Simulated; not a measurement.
This script makes vertical energies of changing the electron count of CH7BGeSe, SMILES B[CH2][GeH2][SeH] with the program's Python interface.

The script, `ch7bgese.py`:
```python
"""Vertical ionisation energy of CH7BGeSe."""

import dft


def energy_of(molecule, charge=0, unpaired=0):
    calc = (
        molecule.calculation()
        .basis(gaussian="6-31G*")
        .functional("r2scan")
    )
    if charge:
        calc = calc.charge(charge)
    if unpaired:
        calc = calc.spin("collinear", total=unpaired)
    return calc.run(threads=1).report["free_energy_ev"]

GEOMETRY = """
B    -1.13040    1.32680   -0.31590
C     0.32710    0.93730   -0.55510
Ge    0.68340   -0.66410    0.46070
Se   -0.53580   -2.43850   -0.31130
H    -1.92290    1.41420   -1.25990
H    -1.56100    1.66180    0.75490
H     0.53040    0.73820   -1.62710
H     1.04010    1.77630   -0.22950
H     0.41370   -0.39120    2.01420
H     2.21550   -1.02970    0.33380
H     0.00530   -3.38810    0.75590
"""


def main() -> None:
    system = dft.Crystal.molecule()
    for line in GEOMETRY.strip().splitlines():
        symbol, *xyz = line.split()
        system = system.atom(symbol, [float(v) for v in xyz])

    # delta-SCF style differences, no relaxation
    parent = energy_of(system, 0, 0)
    cation = energy_of(system, 1, 1)
    print(f"E(N)   = {parent:.5f} eV")
    print(f"E(N-1) = {cation:.5f} eV  (1 unpaired)")
    print(f"vertical ionisation energy {cation - parent:.3f} eV")


if __name__ == "__main__":
    main()
```

What does it cost to change the electron count at this fixed geometry?

At this unrelaxed geometry removing an electron costs 8.96 eV.

The output:

```console
$ python ch7bgese.py
E(N)   = -123677.26107 eV
E(N-1) = -123668.30144 eV  (1 unpaired)
vertical ionisation energy 8.960 eV
```

Notes:
- Total energies depend on the basis set; only differences at equal settings carry meaning.
- The geometry is a force-field or estimated start, not a minimum of this method, and the basis set is short of its limit. All parts are taken at fixed geometry, without zero-point energy. At an unrelaxed start these energies can be a whole eV from those at the minimum, and a small affinity can change sign.
- Wall time of the script: 17 s on 1 thread of Intel(R) Xeon(R) Processor @ 2.30GHz (shared host), peak memory 0.36 GiB.
